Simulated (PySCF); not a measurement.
# CH₅ClOSi: core binding energies at several levels of theory, part 3 of 3

PySCF 2.14.0. Atoms count from 0. The steps go on from the part before.

## Step 9: Core-electron binding energies: SCAN, X2C

Job settings and geometry (Å):

```
{"job": {"kind": "xps", "basis": "def2-TZVP"}, "charge": 0, "multiplicity": 1}
C     -0.023549     2.515078    -1.122275
O      1.289343     2.889105    -1.440053
Si     2.649250     2.159852    -0.854116
Cl     4.245643     3.082384    -1.754275
H     -0.251586     1.486359    -1.456025
H     -0.223108     2.577961    -0.036831
H     -0.715582     3.199696    -1.634144
H      2.676588     0.712662    -1.209050
H      2.767968     2.343611     0.619681
```

Method: delta-SCF UKS SCAN, def2-TZVP on the ionised atom, pcseg-1 elsewhere, spin-free X2C.

The log of the run:

```text
ground state, core basis on atom 0 (C), 106 functions
  cycle   1  E = -867.85155608  |g| = 6.34e-01
  cycle   2  E = -867.60439628  |g| = 1.27e+00
  cycle   3  E = -867.93127204  |g| = 1.12e-01
  cycle   4  E = -867.93379755  |g| = 4.79e-02
  cycle   5  E = -867.93446062  |g| = 9.29e-03
  cycle   6  E = -867.93448517  |g| = 2.04e-03
  cycle   7  E = -867.93448535  |g| = 7.35e-04
  cycle   8  E = -867.93448622  |g| = 2.25e-04
  E(ground) = -867.97517345 Eh
hole in C 1s of atom 0
  cycle   1  E = -856.62986711  |g| = 1.46e+00
  cycle   2  E = -853.89734736  |g| = 2.25e+00
  cycle   3  E = -856.67913230  |g| = 9.91e-01
  cycle   4  E = -857.07316434  |g| = 4.53e-01
  cycle   5  E = -857.15069790  |g| = 1.48e-01
  cycle   6  E = -857.15829050  |g| = 4.78e-02
  cycle   7  E = -857.15979747  |g| = 1.20e-02
  cycle   8  E = -857.15989501  |g| = 4.14e-03
  cycle   9  E = -857.15990716  |g| = 1.46e-03
  cycle  10  E = -857.15990878  |g| = 5.88e-04
  cycle  11  E = -857.15991017  |g| = 1.18e-04
  E(ion) = -857.19920662 Eh   <S^2> = 0.7702   hole on atom = 1.000   binding energy = 293.229 eV
ground state, core basis on atom 1 (O), 106 functions
  cycle   1  E = -867.96232112  |g| = 4.98e-02
  cycle   2  E = -867.96124473  |g| = 9.04e-02
  cycle   3  E = -867.96277057  |g| = 8.37e-03
  cycle   4  E = -867.96278242  |g| = 2.16e-03
  cycle   5  E = -867.96278241  |g| = 6.35e-04
  cycle   6  E = -867.96278434  |g| = 8.38e-05
  E(ground) = -868.00171274 Eh
hole in O 1s of atom 1
  cycle   1  E = -847.34781888  |g| = 2.14e+00
  cycle   2  E = -846.85231686  |g| = 1.99e+00
  cycle   3  E = -848.05166895  |g| = 4.98e-01
  cycle   4  E = -848.13087335  |g| = 1.53e-01
  cycle   5  E = -848.14380651  |g| = 5.89e-02
  cycle   6  E = -848.14598523  |g| = 5.16e-03
  cycle   7  E = -848.14599797  |g| = 2.77e-03
  cycle   8  E = -848.14600212  |g| = 7.81e-04
  cycle   9  E = -848.14600339  |g| = 2.67e-04
  E(ion) = -848.18504645 Eh   <S^2> = 0.7608   hole on atom = 1.000   binding energy = 539.239 eV
ground state, core basis on atom 2 (Si), 108 functions
  cycle   1  E = -867.96816857  |g| = 1.07e-01
  cycle   2  E = -867.96411297  |g| = 1.78e-01
  cycle   3  E = -867.97014337  |g| = 2.05e-02
  cycle   4  E = -867.97021824  |g| = 4.48e-03
  cycle   5  E = -867.97022414  |g| = 1.01e-03
  cycle   6  E = -867.97022058  |g| = 2.66e-04
  E(ground) = -867.97055669 Eh
hole in Si 1s of atom 2
  cycle   1  E = -798.96936155  |g| = 2.95e+00
  cycle   2  E = -798.76060108  |g| = 1.89e+00
  cycle   3  E = -799.39401807  |g| = 8.91e-01
  cycle   4  E = -799.86835887  |g| = 2.54e-01
  cycle   5  E = -799.88250449  |g| = 1.78e-01
  cycle   6  E = -799.89610143  |g| = 3.17e-02
  cycle   7  E = -799.89662570  |g| = 6.91e-03
  cycle   8  E = -799.89665981  |g| = 2.32e-03
  cycle   9  E = -799.89666145  |g| = 6.33e-04
  cycle  10  E = -799.89666379  |g| = 2.82e-04
  E(ion) = -799.90214808 Eh   <S^2> = 0.7520   hole on atom = 1.000   binding energy = 1852.236 eV
hole in Si 2p of atom 2
  cycle   1  E = -863.65140876  |g| = 1.18e+00
  cycle   2  E = -863.33739817  |g| = 1.20e+00
  cycle   3  E = -863.84225908  |g| = 4.52e-01
  cycle   4  E = -863.95788043  |g| = 1.25e-01
  cycle   5  E = -863.96091464  |g| = 8.67e-02
  cycle   6  E = -863.96426807  |g| = 1.45e-02
  cycle   7  E = -863.96438496  |g| = 2.89e-03
  cycle   8  E = -863.96438853  |g| = 1.18e-03
  cycle   9  E = -863.96439026  |g| = 2.60e-04
  E(ion) = -863.97439642 Eh   <S^2> = 0.7516   hole on atom = 1.003   binding energy = 108.741 eV
  2p3/2 = 108.587 eV   2p1/2 = 109.203 eV
ground state, core basis on atom 3 (Cl), 108 functions
  cycle   1  E = -867.94384779  |g| = 4.41e-02
  cycle   2  E = -867.94369706  |g| = 4.12e-02
  cycle   3  E = -867.94416726  |g| = 1.12e-02
  cycle   4  E = -867.94419220  |g| = 2.41e-03
  cycle   5  E = -867.94419320  |g| = 3.39e-04
  E(ground) = -867.96831433 Eh
hole in Cl 1s of atom 3
  cycle   1  E = -762.73638322  |g| = 3.72e+00
  cycle   2  E = -763.29101250  |g| = 1.59e+00
  cycle   3  E = -763.73320570  |g| = 4.33e-01
  cycle   4  E = -763.81080424  |g| = 1.93e-01
  cycle   5  E = -763.82217355  |g| = 1.00e-01
  cycle   6  E = -763.82622240  |g| = 1.36e-02
  cycle   7  E = -763.82629349  |g| = 4.69e-03
  cycle   8  E = -763.82630453  |g| = 6.63e-04
  cycle   9  E = -763.82630351  |g| = 2.96e-04
  E(ion) = -763.86196444 Eh   <S^2> = 0.7518   hole on atom = 1.000   binding energy = 2832.878 eV
hole in Cl 2p of atom 3
  cycle   1  E = -859.87116356  |g| = 1.61e+00
  cycle   2  E = -859.99255771  |g| = 1.03e+00
  cycle   3  E = -860.29977972  |g| = 1.77e-01
  cycle   4  E = -860.30994250  |g| = 1.32e-01
  cycle   5  E = -860.31626702  |g| = 3.99e-02
  cycle   6  E = -860.31697285  |g| = 7.99e-03
  cycle   7  E = -860.31700035  |g| = 1.79e-03
  cycle   8  E = -860.31700263  |g| = 4.95e-04
  E(ion) = -860.35122593 Eh   <S^2> = 0.7514   hole on atom = 1.001   binding energy = 207.272 eV
  2p3/2 = 206.692 eV   2p1/2 = 208.313 eV
```

Wall time 17 s (1 thread of Arm Neoverse V2, shared host); peak memory 0.47 GiB.

The holes in one table. −ε is the ground-state orbital energy:

```
       hole  stands for                   environment  ΔSCF (eV; 2p as the shell's mean)  −ε (eV)   ⟨S²⟩
  C1s on C0          C0     methyl carbon bonded to O                             293.23    275.3  0.770
  O1s on O1          O1        oxygen bonded to C, Si                             539.24    516.9  0.761
Si1s on Si2         Si2  silicon bonded to Cl, O, 2 H                            1852.24   1795.8  0.752
Si2p on Si2         Si2  silicon bonded to Cl, O, 2 H                             108.79     97.6  0.752
Cl1s on Cl3         Cl3         chlorine bonded to Si                            2832.88   2764.3  0.752
Cl2p on Cl3         Cl3         chlorine bonded to Si                             207.23    193.6  0.751
```

With the spin-orbit splitting: Si2 2p3/2 108.59, 2p1/2 109.20 eV; Cl3 2p3/2 206.69, 2p1/2 208.31 eV. The table gives each 2p level as the mean over the whole 2p shell (two parts 2p3/2, one part 2p1/2), which differs a little from the single hole in the log.

## Step 10: Core-electron binding energies: SCAN, non-relativistic

Same as in step 9 but for these lines:

```diff
@@ -1,2 +1,2 @@
-{"job": {"kind": "xps", "basis": "def2-TZVP"}, "charge": 0, "multiplicity": 1}
+{"job": {"kind": "xps", "x2c": false}, "charge": 0, "multiplicity": 1}
 C     -0.023549     2.515078    -1.122275
```

Level: delta-SCF UKS SCAN, pcX-2 on the ionised atom, pcseg-1 elsewhere, non-relativistic.

The log of the run:

```text
ground state, core basis on atom 0 (C), 120 functions
  cycle   1  E = -865.98087813  |g| = 6.31e-01
  cycle   2  E = -865.74060879  |g| = 1.26e+00
  cycle   3  E = -866.05871668  |g| = 1.10e-01
  cycle   4  E = -866.06104954  |g| = 4.89e-02
  cycle   5  E = -866.06173697  |g| = 9.37e-03
  cycle   6  E = -866.06176139  |g| = 1.96e-03
  cycle   7  E = -866.06176342  |g| = 7.72e-04
  cycle   8  E = -866.06176182  |g| = 2.09e-04
  E(ground) = -866.10237155 Eh
hole in C 1s of atom 0
  cycle   1  E = -854.75861716  |g| = 1.49e+00
  cycle   2  E = -851.94339629  |g| = 2.43e+00
  cycle   3  E = -854.88570470  |g| = 9.31e-01
  cycle   4  E = -855.22960672  |g| = 4.39e-01
  cycle   5  E = -855.29592405  |g| = 1.44e-01
  cycle   6  E = -855.30320013  |g| = 4.40e-02
  cycle   7  E = -855.30438098  |g| = 1.22e-02
  cycle   8  E = -855.30447781  |g| = 4.57e-03
  cycle   9  E = -855.30449612  |g| = 1.53e-03
  cycle  10  E = -855.30449833  |g| = 5.83e-04
  cycle  11  E = -855.30449860  |g| = 1.50e-04
  E(ion) = -855.34398133 Eh   <S^2> = 0.7717   hole on atom = 1.000   binding energy = 292.751 eV
ground state, core basis on atom 1 (O), 120 functions
  cycle   1  E = -866.09176924  |g| = 6.32e-02
  cycle   2  E = -866.09106860  |g| = 7.42e-02
  cycle   3  E = -866.09197230  |g| = 2.71e-02
  cycle   4  E = -866.09209026  |g| = 4.73e-03
  cycle   5  E = -866.09209551  |g| = 9.83e-04
  cycle   6  E = -866.09209619  |g| = 1.24e-04
  E(ground) = -866.13105174 Eh
hole in O 1s of atom 1
  cycle   1  E = -845.49181073  |g| = 2.22e+00
  cycle   2  E = -844.95723930  |g| = 2.24e+00
  cycle   3  E = -846.25200975  |g| = 4.25e-01
  cycle   4  E = -846.29765295  |g| = 1.65e-01
  cycle   5  E = -846.31333909  |g| = 5.45e-02
  cycle   6  E = -846.31519215  |g| = 8.07e-03
  cycle   7  E = -846.31522047  |g| = 2.63e-03
  cycle   8  E = -846.31522335  |g| = 9.37e-04
  cycle   9  E = -846.31522330  |g| = 2.83e-04
  E(ion) = -846.35377186 Eh   <S^2> = 0.7616   hole on atom = 1.000   binding energy = 538.167 eV
ground state, core basis on atom 2 (Si), 131 functions
  cycle   1  E = -866.10581787  |g| = 7.95e-02
  cycle   2  E = -866.10350673  |g| = 1.35e-01
  cycle   3  E = -866.10689684  |g| = 1.21e-02
  cycle   4  E = -866.10692371  |g| = 4.99e-03
  cycle   5  E = -866.10693058  |g| = 9.91e-04
  cycle   6  E = -866.10692913  |g| = 1.99e-04
  E(ground) = -866.10812748 Eh
hole in Si 1s of atom 2
  cycle   1  E = -797.29285628  |g| = 4.32e+00
  cycle   2  E = -797.10152150  |g| = 2.29e+00
  cycle   3  E = -797.70443008  |g| = 1.02e+00
  cycle   4  E = -798.26528871  |g| = 3.89e-01
  cycle   5  E = -798.31867896  |g| = 1.97e-01
  cycle   6  E = -798.33357395  |g| = 6.13e-02
  cycle   7  E = -798.33522821  |g| = 1.30e-02
  cycle   8  E = -798.33534695  |g| = 3.53e-03
  cycle   9  E = -798.33535372  |g| = 1.22e-03
  cycle  10  E = -798.33535448  |g| = 4.05e-04
  E(ion) = -798.34060238 Eh   <S^2> = 0.7523   hole on atom = 1.000   binding energy = 1844.048 eV
hole in Si 2p of atom 2
  cycle   1  E = -861.79050551  |g| = 1.23e+00
  cycle   2  E = -861.47798209  |g| = 1.27e+00
  cycle   3  E = -862.00076297  |g| = 4.30e-01
  cycle   4  E = -862.10162871  |g| = 1.32e-01
  cycle   5  E = -862.10517748  |g| = 8.95e-02
  cycle   6  E = -862.10868442  |g| = 1.60e-02
  cycle   7  E = -862.10881470  |g| = 4.12e-03
  cycle   8  E = -862.10882353  |g| = 1.36e-03
  cycle   9  E = -862.10882597  |g| = 3.09e-04
  E(ion) = -862.11854742 Eh   <S^2> = 0.7518   hole on atom = 1.003   binding energy = 108.562 eV
  2p3/2 = 108.405 eV   2p1/2 = 109.026 eV
ground state, core basis on atom 3 (Cl), 131 functions
  cycle   1  E = -866.08458790  |g| = 4.78e-02
  cycle   2  E = -866.08438176  |g| = 4.96e-02
  cycle   3  E = -866.08488916  |g| = 1.30e-02
  cycle   4  E = -866.08491782  |g| = 6.11e-03
  cycle   5  E = -866.08492750  |g| = 1.06e-03
  cycle   6  E = -866.08492411  |g| = 3.88e-04
  E(ground) = -866.10823003 Eh
hole in Cl 1s of atom 3
  cycle   1  E = -761.26813644  |g| = 5.42e+00
  cycle   2  E = -761.90571586  |g| = 2.05e+00
  cycle   3  E = -762.35813613  |g| = 5.75e-01
  cycle   4  E = -762.46719509  |g| = 2.39e-01
  cycle   5  E = -762.48369457  |g| = 1.37e-01
  cycle   6  E = -762.49075707  |g| = 2.29e-02
  cycle   7  E = -762.49088357  |g| = 1.24e-02
  cycle   8  E = -762.49095343  |g| = 1.87e-03
  cycle   9  E = -762.49095411  |g| = 6.27e-04
  cycle  10  E = -762.49095444  |g| = 1.81e-04
  E(ion) = -762.52416498 Eh   <S^2> = 0.7521   hole on atom = 1.000   binding energy = 2818.666 eV
hole in Cl 2p of atom 3
  cycle   1  E = -858.02435932  |g| = 1.69e+00
  cycle   2  E = -858.15320427  |g| = 1.15e+00
  cycle   3  E = -858.46607482  |g| = 1.60e-01
  cycle   4  E = -858.47081564  |g| = 1.35e-01
  cycle   5  E = -858.47725261  |g| = 4.46e-02
  cycle   6  E = -858.47805359  |g| = 1.03e-02
  cycle   7  E = -858.47809843  |g| = 3.70e-03
  cycle   8  E = -858.47810411  |g| = 4.97e-04
  E(ion) = -858.51200338 Eh   <S^2> = 0.7516   hole on atom = 1.001   binding energy = 206.704 eV
  2p3/2 = 206.120 eV   2p1/2 = 207.746 eV
```

Wall time 18 s (1 thread of Arm Neoverse V2, shared host); peak memory 0.47 GiB.

The holes in one table. −ε is the ground-state orbital energy:

```
       hole  stands for                   environment  ΔSCF (eV; 2p as the shell's mean)  −ε (eV)   ⟨S²⟩
  C1s on C0          C0     methyl carbon bonded to O                             292.75    275.3  0.772
  O1s on O1          O1        oxygen bonded to C, Si                             538.17    516.6  0.762
Si1s on Si2         Si2  silicon bonded to Cl, O, 2 H                            1844.05   1790.7  0.752
Si2p on Si2         Si2  silicon bonded to Cl, O, 2 H                             108.61     97.6  0.752
Cl1s on Cl3         Cl3         chlorine bonded to Si                            2818.67   2753.6  0.752
Cl2p on Cl3         Cl3         chlorine bonded to Si                             206.66    193.3  0.752
```

With the spin-orbit splitting: Si2 2p3/2 108.40, 2p1/2 109.03 eV; Cl3 2p3/2 206.12, 2p1/2 207.75 eV. The table gives each 2p level as the mean over the whole 2p shell (two parts 2p3/2, one part 2p1/2), which differs a little from the single hole in the log.

## Step 11: What came out

What follows sums up all 3 parts.

| quantity | value |
| --- | --- |
| point group | C1 |
| rotational constants (main isotopes) | 16.05, 2.07, 1.90 GHz |
| C1s binding energies, SCAN/pcX-2 | C0 292.85 eV |
| O1s binding energies, SCAN/pcX-2 | O1 538.54 eV |
| Si1s binding energies, SCAN/pcX-2 | Si2 1848.39 eV |
| Si2p binding energies, SCAN/pcX-2 | Si2 108.56 eV |
| Cl1s binding energies, SCAN/pcX-2 | Cl3 2828.71 eV |
| Cl2p binding energies, SCAN/pcX-2 | Cl3 206.67 eV |
| C1s binding energies, B3LYP/pcX-2 | C0 292.90 eV |
| O1s binding energies, B3LYP/pcX-2 | O1 538.27 eV |
| Si1s binding energies, B3LYP/pcX-2 | Si2 1847.04 eV |
| Si2p binding energies, B3LYP/pcX-2 | Si2 108.54 eV |
| Cl1s binding energies, B3LYP/pcX-2 | Cl3 2826.27 eV |
| Cl2p binding energies, B3LYP/pcX-2 | Cl3 206.26 eV |
| C1s binding energies, PBE0/pcX-2 | C0 292.31 eV |
| O1s binding energies, PBE0/pcX-2 | O1 537.82 eV |
| Si1s binding energies, PBE0/pcX-2 | Si2 1846.19 eV |
| Si2p binding energies, PBE0/pcX-2 | Si2 108.21 eV |
| Cl1s binding energies, PBE0/pcX-2 | Cl3 2825.66 eV |
| Cl2p binding energies, PBE0/pcX-2 | Cl3 206.08 eV |
| C1s binding energies, PBE/pcX-2 | C0 291.86 eV |
| O1s binding energies, PBE/pcX-2 | O1 537.54 eV |
| Si1s binding energies, PBE/pcX-2 | Si2 1844.92 eV |
| Si2p binding energies, PBE/pcX-2 | Si2 107.78 eV |
| Cl1s binding energies, PBE/pcX-2 | Cl3 2824.19 eV |
| Cl2p binding energies, PBE/pcX-2 | Cl3 205.64 eV |
| C1s binding energies, HF/pcX-2 | C0 292.87 eV |
| O1s binding energies, HF/pcX-2 | O1 537.77 eV |
| Si1s binding energies, HF/pcX-2 | Si2 1849.53 eV |
| Si2p binding energies, HF/pcX-2 | Si2 108.22 eV |
| Cl1s binding energies, HF/pcX-2 | Cl3 2829.68 eV |
| Cl2p binding energies, HF/pcX-2 | Cl3 206.12 eV |
| C1s binding energies, SCAN/pcX-1 | C0 292.87 eV |
| O1s binding energies, SCAN/pcX-1 | O1 538.65 eV |
| Si1s binding energies, SCAN/pcX-1 | Si2 1848.56 eV |
| Si2p binding energies, SCAN/pcX-1 | Si2 108.85 eV |
| Cl1s binding energies, SCAN/pcX-1 | Cl3 2828.73 eV |
| Cl2p binding energies, SCAN/pcX-1 | Cl3 206.77 eV |
| C1s binding energies, SCAN/def2-TZVP | C0 293.23 eV |
| O1s binding energies, SCAN/def2-TZVP | O1 539.24 eV |
| Si1s binding energies, SCAN/def2-TZVP | Si2 1852.24 eV |
| Si2p binding energies, SCAN/def2-TZVP | Si2 108.79 eV |
| Cl1s binding energies, SCAN/def2-TZVP | Cl3 2832.88 eV |
| Cl2p binding energies, SCAN/def2-TZVP | Cl3 207.23 eV |
| C1s binding energies, SCAN/pcX-2, non-relativistic | C0 292.75 eV |
| O1s binding energies, SCAN/pcX-2, non-relativistic | O1 538.17 eV |
| Si1s binding energies, SCAN/pcX-2, non-relativistic | Si2 1844.05 eV |
| Si2p binding energies, SCAN/pcX-2, non-relativistic | Si2 108.61 eV |
| Cl1s binding energies, SCAN/pcX-2, non-relativistic | Cl3 2818.67 eV |
| Cl2p binding energies, SCAN/pcX-2, non-relativistic | Cl3 206.66 eV |

**Reading.** Single values in the summary come from the first sound run of each kind (SCAN/pcX-2), which need not be the best level. The start of the PBE0/def2-SVP relaxation was shaken at random by about 0.01 Å, so part of the energy gained, and of the first lengths quoted, undoes that. Over 10 steps the energy fell by 0.112 eV; of the close pairs, O1–Si2 changed most, 1.601 to 1.651 Å.
